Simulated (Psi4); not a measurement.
**MP3/def2-SVPD run of SiHF3 (SMILES F[SiH](F)F)**

Aim: the energy change on altering one bond length of SiHF3 at MP3/def2-SVPD, from 2 runs. 

The calculation is run with Psi4 1.11.

### Step 1. The molecule

SiHF3: 5 atoms, total charge 0, spin state singlet. SMILES: `F[SiH](F)F`. The shape is that of a PBE0-D4/def2-TZVP optimisation.

Bond lengths: F1–Si2 1.573 Å, Si2–F3 1.573 Å, Si2–F4 1.573 Å, Si2–H5 1.461 Å. Angles: F1–Si2–F3 108.3°, F1–Si2–F4 108.3°, F3–Si2–F4 108.3°, F1–Si2–H5 110.7°, F3–Si2–H5 110.7°, F4–Si2–H5 110.7°.

### Step 2. The energy at MP3/def2-SVPD

run.py reads:

```python
import psi4

psi4.set_memory(1600000000)
psi4.set_num_threads(1)
psi4.core.set_output_file('output.dat', False)

molecule = psi4.geometry("""
0 1
F     -0.447100    -0.082200     1.491300
Si     0.040700     0.001700    -0.001800
F     -0.597100     1.281400    -0.657200
F     -0.495900    -1.263300    -0.767200
H      1.499400     0.062400    -0.065100
symmetry c1
no_reorient
no_com
""")

options = {'basis': 'def2-SVPD', 'puream': True, 'e_convergence': 1e-09, 'd_convergence': 1e-08, 'scf_type': 'pk', 'num_frozen_docc': 8, 'mp_type': 'conv'}
psi4.set_options(options)

result = psi4.energy("mp3")
print(f'total energy {result:.8f} hartree = {result * 27.211386:.5f} eV')
for k, v in sorted(psi4.core.scalar_variables().items()):
    print(f'{k:45s} {v:18.10f}')
```

Run with:

```bash
$ python run.py
```

output.dat:

```text
=> Loading Basis Set <=

    Name: DEF2-SVPD
    Role: ORBITAL
    Keyword: BASIS

         ---------------------------------------------------------
                                   SCF
                              RHF Reference
                        1 Threads,   1525 MiB Core
         ---------------------------------------------------------

  ==> Geometry <==

    Molecular point group: c1
    Full point group: C1

    Geometry (in Angstrom), charge = 0, multiplicity = 1:

       Center              X                  Y                   Z               Mass
    ------------   -----------------  -----------------  -----------------  -----------------
         F           -0.447100000000    -0.082200000000     1.491300000000    18.998403162730
         SI           0.040700000000     0.001700000000    -0.001800000000    27.976926534650
         F           -0.597100000000     1.281400000000    -0.657200000000    18.998403162730
         F           -0.495900000000    -1.263300000000    -0.767200000000    18.998403162730
         H            1.499400000000     0.062400000000    -0.065100000000     1.007825032230

  Running in c1 symmetry.

  Rotational constants: A =      0.21307  B =      0.21305  C =      0.13655 [cm^-1]
  Rotational constants: A =   6387.54285  B =   6387.21643  C =   4093.74178 [MHz]
  Nuclear repulsion =  188.407850402666924

  Charge       = 0
  Multiplicity = 1
  Electrons    = 42
  Nalpha       = 21
  Nbeta        = 21

  ==> Algorithm <==

  SCF Algorithm Type is PK.
  DIIS enabled.
  MOM disabled.
  Fractional occupation disabled.
  Guess Type is SAD.
  Energy threshold   = 1.00e-09
  Density threshold  = 1.00e-08
  Integral threshold = 1.00e-12

  ==> Primary Basis <==

  Basis Set: DEF2-SVPD
    Blend: DEF2-SVPD
    Number of shells: 41
    Number of basis functions: 101
    Number of Cartesian functions: 109
    Spherical Harmonics?: true
    Max angular momentum: 2

  ==> Integral Setup <==

  Using in-core PK algorithm.
   Calculation information:
      Number of atoms:                   5
      Number of AO shells:              41
      Number of primitives:             71
      Number of atomic orbitals:       109
      Number of basis functions:       101

      Integral cutoff                 1.00e-12
      Number of threads:                 1

  Performing in-core PK
  Using 26537952 doubles for integral storage.
  We computed 355866 shell quartets total.
  Whereas there are 371091 unique shell quartets.

  ==> DiskJK: Disk-Based J/K Matrices <==

    J tasked:                  Yes
    K tasked:                  Yes
    wK tasked:                  No
    Memory [MiB]:             1144
    Schwarz Cutoff:          1E-12

  Minimum eigenvalue in the overlap matrix is 3.9396545030E-04.
  Reciprocal condition number of the overlap matrix is 5.5346347097E-05.
    Using symmetric orthogonalization.

  ==> Pre-Iterations <==

  SCF Guess: Superposition of Atomic Densities via on-the-fly atomic UHF (no occupation information).

   -------------------------
    Irrep   Nso     Nmo
   -------------------------
     A        101     101
   -------------------------
    Total     101     101
   -------------------------

  ==> Iterations <==

                        Total Energy        Delta E     RMS |[F,P]|

   @RHF iter SAD:  -586.87006621177102   -5.86870e+02   0.00000e+00
   @RHF iter   1:  -587.62649902836881   -7.56433e-01   4.79819e-03 ADIIS/DIIS
   @RHF iter   2:  -587.68316264038151   -5.66636e-02   2.93611e-03 ADIIS/DIIS
   @RHF iter   3:  -587.70978872010505   -2.66261e-02   2.10617e-04 ADIIS/DIIS
   @RHF iter   4:  -587.71005493098949   -2.66211e-04   3.29644e-05 DIIS
   @RHF iter   5:  -587.71006276173500   -7.83075e-06   8.19720e-06 DIIS
   @RHF iter   6:  -587.71006354627116   -7.84536e-07   1.61762e-06 DIIS
   @RHF iter   7:  -587.71006357768215   -3.14110e-08   2.02310e-07 DIIS
   @RHF iter   8:  -587.71006357815452   -4.72369e-10   3.78532e-08 DIIS
   @RHF iter   9:  -587.71006357816600   -1.14824e-11   1.57115e-08 DIIS
   @RHF iter  10:  -587.71006357816702   -1.02318e-12   3.26717e-09 DIIS
  Energy and wave function converged.

  ==> Post-Iterations <==

    Orbital Energies [Eh]
    ---------------------

    Doubly Occupied:

       1A    -68.913355     2A    -26.326252     3A    -26.326230
       4A    -26.326208     5A     -6.264619     6A     -4.378044
       7A     -4.378042     8A     -4.375374     9A     -1.629131
      10A     -1.598422    11A     -1.598388    12A     -0.841501
      13A     -0.763465    14A     -0.763451    15A     -0.744927
      16A     -0.710479    17A     -0.710477    18A     -0.683765
      19A     -0.683747    20A     -0.667611    21A     -0.566830

    Virtual:

      22A      0.087989    23A      0.127492    24A      0.127495
      25A      0.153785    26A      0.181580    27A      0.181584
      28A      0.195870    29A      0.245464    30A      0.245473
      31A      0.251769    32A      0.293927    33A      0.297563
      34A      0.297567    35A      0.309243    36A      0.309245
      37A      0.331325    38A      0.342764    39A      0.342770
      40A      0.356121    41A      0.383645    42A      0.506561
      43A      0.506566    44A      0.516179    45A      0.516949
      46A      0.516950    47A      0.590144    48A      0.663724
      49A      0.663727    50A      0.704902    51A      0.735645
      52A      0.735653    53A      0.795284    54A      0.811832
      55A      0.816905    56A      0.816916    57A      0.862711
      58A      0.862717    59A      0.872612    60A      0.926135
      61A      0.926140    62A      1.012799    63A      1.062813
      64A      1.096015    65A      1.096017    66A      1.114967
      67A      1.180988    68A      1.181003    69A      1.240721
      70A      1.240775    71A      1.345731    72A      1.718090
      73A      1.718093    74A      1.739080    75A      1.886006
      76A      1.886025    77A      1.992186    78A      2.045218
      79A      2.045231    80A      2.073645    81A      2.073659
      82A      2.074035    83A      2.344200    84A      2.344228
      85A      2.498447    86A      2.577002    87A      3.687605
      88A      3.695078    89A      3.695084    90A      3.704229
      91A      3.709259    92A      3.709265    93A      3.734422
      94A      3.738217    95A      3.738234    96A      3.761792
      97A      3.768446    98A      3.768457    99A      3.867237
     100A      4.065448   101A      4.065522

    Final Occupation by Irrep:
              A
    DOCC [    21 ]
    NA   [    21 ]
    NB   [    21 ]

  @RHF Final Energy:  -587.71006357816702

   => Energetics <=

    Nuclear Repulsion Energy =            188.4078504026669236
    One-Electron Energy =               -1193.7351895201884417
    Two-Electron Energy =                 417.6172755393545231
    Total Energy =                       -587.7100635781670235

Computation Completed

Properties will be evaluated at   0.000000,   0.000000,   0.000000 [a0]

Properties computed using the SCF density matrix

 Multipole Moments:

 ------------------------------------------------------------------------------------
     Multipole            Electronic (a.u.)      Nuclear  (a.u.)        Total (a.u.)
 ------------------------------------------------------------------------------------

 L = 1.  Multiply by 2.5417464519 to convert [e a0] to [Debye]
 Dipole X            :         22.9089691          -22.2830836            0.6258856
 Dipole Y            :          0.9533661           -0.9272886            0.0260775
 Dipole Z            :         -0.9945747            0.9671618           -0.0274129
 Magnitude           :                                                    0.6270281

 ------------------------------------------------------------------------------------

	total time  =          1 seconds =       0.02 minutes
 MINTS: Wrapper to libmints.

   Calculation information:
      Number of threads:                 1
      Number of atoms:                   5
      Number of AO shells:              41
      Number of SO shells:              41
      Number of primitives:             71
      Number of atomic orbitals:       109
      Number of basis functions:       101

      Number of irreps:                  1
      Integral cutoff                 1.00e-12
      Number of functions per irrep: [ 101 ]

 OEINTS: Overlap, kinetic, potential, dipole, and quadrupole integrals
         stored in file 35.

      Computing two-electron integrals...done
      Computed 12797576 non-zero two-electron integrals.
        Stored in file 33.

  Module OCC Options:
  ----------------------------------------------------------------------------
  ACTIVE                        => (empty)
  BASIS_RELATIVISTIC            => (empty)
  BENCH                         => (empty)
  CACHELEVEL                    => (empty)
  CCL_ENERGY                    => (empty)
  CC_MAXITER                    => (empty)
  CC_TYPE                       => (empty)
  CEPA_OS_SCALE                 => (empty)
  CEPA_SOS_SCALE                => (empty)
  CEPA_SS_SCALE                 => (empty)
  CEPA_TYPE                     => (empty)
  CI_TYPE                       => (empty)
  CUBEPROP_BASIS_FUNCTIONS      => (empty)
  CUBEPROP_FILEPATH             => (empty)
  CUBEPROP_ISOCONTOUR_THRESHOLD => (empty)
  CUBEPROP_ORBITALS             => (empty)
  CUBEPROP_TASKS                => (empty)
  CUBIC_BASIS_TOLERANCE         => (empty)
  CUBIC_BLOCK_MAX_POINTS        => (empty)
  CUBIC_GRID_OVERAGE            => (empty)
  CUBIC_GRID_SPACING            => (empty)
  CUTOFF                        => (empty)
  DDX                           => (empty)
  DEBUG                         => (empty)
  DERTYPE                       => (empty)
  DF_BASIS_CC                   => (empty)
  DIE_IF_NOT_CONVERGED          => (empty)
  DIIS_MAX_VECS                 => (empty)
  DIIS_MIN_VECS                 => (empty)
  DKH_ORDER                     => (empty)
  DOCC                          => (empty)
  DO_DIIS                       => (empty)
  DO_LEVEL_SHIFT                => (empty)
  DO_SCS                        => (empty)
  DO_SOS                        => (empty)
  E3_SCALE                      => (empty)
  EA_POLES                      => (empty)
  EKT_EA                        => (empty)
  EKT_IP                        => (empty)
  EP_EA_POLES                   => (empty)
  EP_IP_POLES                   => (empty)
  EP_MAXITER                    => (empty)
  EXTERNAL_POTENTIAL_SYMMETRY   => (empty)
  E_CONVERGENCE                 => 1e-09           !
  FREEZE_CORE                   => (empty)
  FREEZE_CORE_POLICY            => (empty)
  FROZEN_DOCC                   => (empty)
  FROZEN_UOCC                   => (empty)
  INTEGRAL_PACKAGE              => (empty)
  IP_POLES                      => (empty)
  LEVEL_SHIFT                   => (empty)
  LITERAL_CFOUR                 => (empty)
  LS_THC_BASIS_TOLERANCE        => (empty)
  LS_THC_DF                     => (empty)
  LS_THC_PRUNING_SCHEME         => (empty)
  LS_THC_RADIAL_POINTS          => (empty)
  LS_THC_SPHERICAL_POINTS       => (empty)
  LS_THC_S_EPSILON              => (empty)
  LS_THC_WEIGHTS_TOLERANCE      => (empty)
  MAT_NUM_COLUMN_PRINT          => (empty)
  MAX_MOGRAD_CONVERGENCE        => (empty)
  MAX_RADIAL_MOMENT             => (empty)
  MBIS_D_CONVERGENCE            => (empty)
  MBIS_MAXITER                  => (empty)
  MBIS_PRUNING_SCHEME           => (empty)
  MBIS_RADIAL_POINTS            => (empty)
  MBIS_SPHERICAL_POINTS         => (empty)
  MOGRAD_DAMPING                => (empty)
  MOLDEN_WITH_VIRTUAL           => (empty)
  MO_MAXITER                    => (empty)
  MO_READ                       => (empty)
  MO_STEP_MAX                   => (empty)
  MO_WRITE                      => (empty)
  MP2_OS_SCALE                  => (empty)
  MP2_SOS_SCALE                 => (empty)
  MP2_SOS_SCALE2                => (empty)
  MP2_SS_SCALE                  => (empty)
  MP2_TYPE                      => (empty)
  MP_TYPE                       => CONV            !
  NAT_ORBS                      => (empty)
  NUM_FROZEN_DOCC               => 8               !
  NUM_FROZEN_UOCC               => (empty)
  NUM_GPUS                      => (empty)
  OCC_ORBS_PRINT                => (empty)
  OEPROP                        => (empty)
  OPT_METHOD                    => (empty)
  ORBITAL_OPTIMIZER_PACKAGE     => (empty)
  ORB_OPT                       => FALSE           !
  ORB_RESP_SOLVER               => (empty)
  ORTH_TYPE                     => (empty)
  OS_SCALE                      => (empty)
  PARENT_SYMMETRY               => (empty)
  PCG_BETA_TYPE                 => (empty)
  PCG_CONVERGENCE               => (empty)
  PCG_MAXITER                   => (empty)
  PCM                           => (empty)
  PE                            => (empty)
  PRINT                         => (empty)
  PRINT_NOONS                   => (empty)
  PROPERTIES                    => (empty)
  PROPERTIES_ORIGIN             => (empty)
  PUREAM                        => TRUE            !
  QC_MODULE                     => (empty)
  RAS1                          => (empty)
  RAS2                          => (empty)
  RAS3                          => (empty)
  RAS4                          => (empty)
  RELATIVISTIC                  => (empty)
  RELAXED                       => (empty)
  REMP_A                        => (empty)
  RESTRICTED_DOCC               => (empty)
  RESTRICTED_UOCC               => (empty)
  RMS_MOGRAD_CONVERGENCE        => (empty)
  R_CONVERGENCE                 => (empty)
  SCF_TYPE                      => PK              !
  SCREENING                     => (empty)
  SCS_TYPE                      => (empty)
  SOCC                          => (empty)
  SOS_TYPE                      => (empty)
  SPIN_SCALE_TYPE               => NONE            !
  SS_SCALE                      => (empty)
  SYMMETRIZE                    => (empty)
  TPDM_ABCD_TYPE                => (empty)
  WFN                           => (empty)
  WFN_TYPE                      => OMP3            !
  WRITER_FILE_LABEL             => (empty)
  ZORA_BASIS_TOLERANCE          => (empty)
  ZORA_NR_DEBUG                 => (empty)
  ZORA_PRUNING_SCHEME           => (empty)
  ZORA_RADIAL_POINTS            => (empty)
  ZORA_SPHERICAL_POINTS         => (empty)

 ==============================================================================
 ==============================================================================
 ==============================================================================

                             MP3

 ==============================================================================
 ==============================================================================
 ==============================================================================

	MO spaces per irreps...

	IRREP   FC    OCC   VIR  FV
	==============================
	   A     8    13    80    0
	==============================

	Computing MP2 energy using SCF MOs (Canonical MP2)...
	==============================================================================
	Nuclear Repulsion Energy (a.u.)    :   188.40785040266692
	SCF Energy (a.u.)                  :  -587.71006357816702
	REF Energy (a.u.)                  :  -587.71006357816702
	Alpha-Alpha Contribution (a.u.)    :    -0.09222162026955
	Alpha-Beta Contribution (a.u.)     :    -0.49501870019584
	Beta-Beta Contribution (a.u.)      :    -0.09222162026955
	Scaled_SS Correlation Energy (a.u.):    -0.06148108017970
	Scaled_OS Correlation Energy (a.u.):    -0.59402244023501
	SCS-MP2 Total Energy (a.u.)        :  -588.36556709858166
	SOS-MP2 Total Energy (a.u.)        :  -588.35358788842166
	SCSN-MP2 Total Energy (a.u.)       :  -588.03468368151573
	SCS-MP2-VDW Total Energy (a.u.)    :  -588.43590913468734
	SOS-PI-MP2 Total Energy (a.u.)     :  -588.40308975844118
	MP2 Correlation Energy (a.u.)      :    -0.67946194073493
	MP2 Total Energy (a.u.)            :  -588.38952551890191
	==============================================================================

	Computing MP3 energy using SCF MOs (Canonical MP3)...
	==============================================================================
	Nuclear Repulsion Energy (a.u.)    :   188.40785040266692
	SCF Energy (a.u.)                  :  -587.71006357816702
	REF Energy (a.u.)                  :  -587.71006357816702
	Alpha-Alpha Contribution (a.u.)    :    -0.08333367071693
	Alpha-Beta Contribution (a.u.)     :    -0.51244176283498
	Beta-Beta Contribution (a.u.)      :    -0.08333367071693
	MP2.5 Correlation Energy (a.u.)    :    -0.67928552250186
	MP2.5 Total Energy (a.u.)          :  -588.38934910066882
	SCS-MP3 Total Energy (a.u.)        :  -588.36547888946518
	3rd Order Energy (a.u.)            :     0.00035283646605
	MP3 Correlation Energy (a.u.)      :    -0.67910910426884
	MP3 Total Energy (a.u.)            :  -588.38917268243586
	==============================================================================

	total time  =          4 seconds =       0.07 minutes
```

Wall time 7.8 s (1 thread of Intel Xeon 6975P-C (Granite Rapids), shared host); peak memory 0.83 GiB.

(Continued in part 2 of 2.)
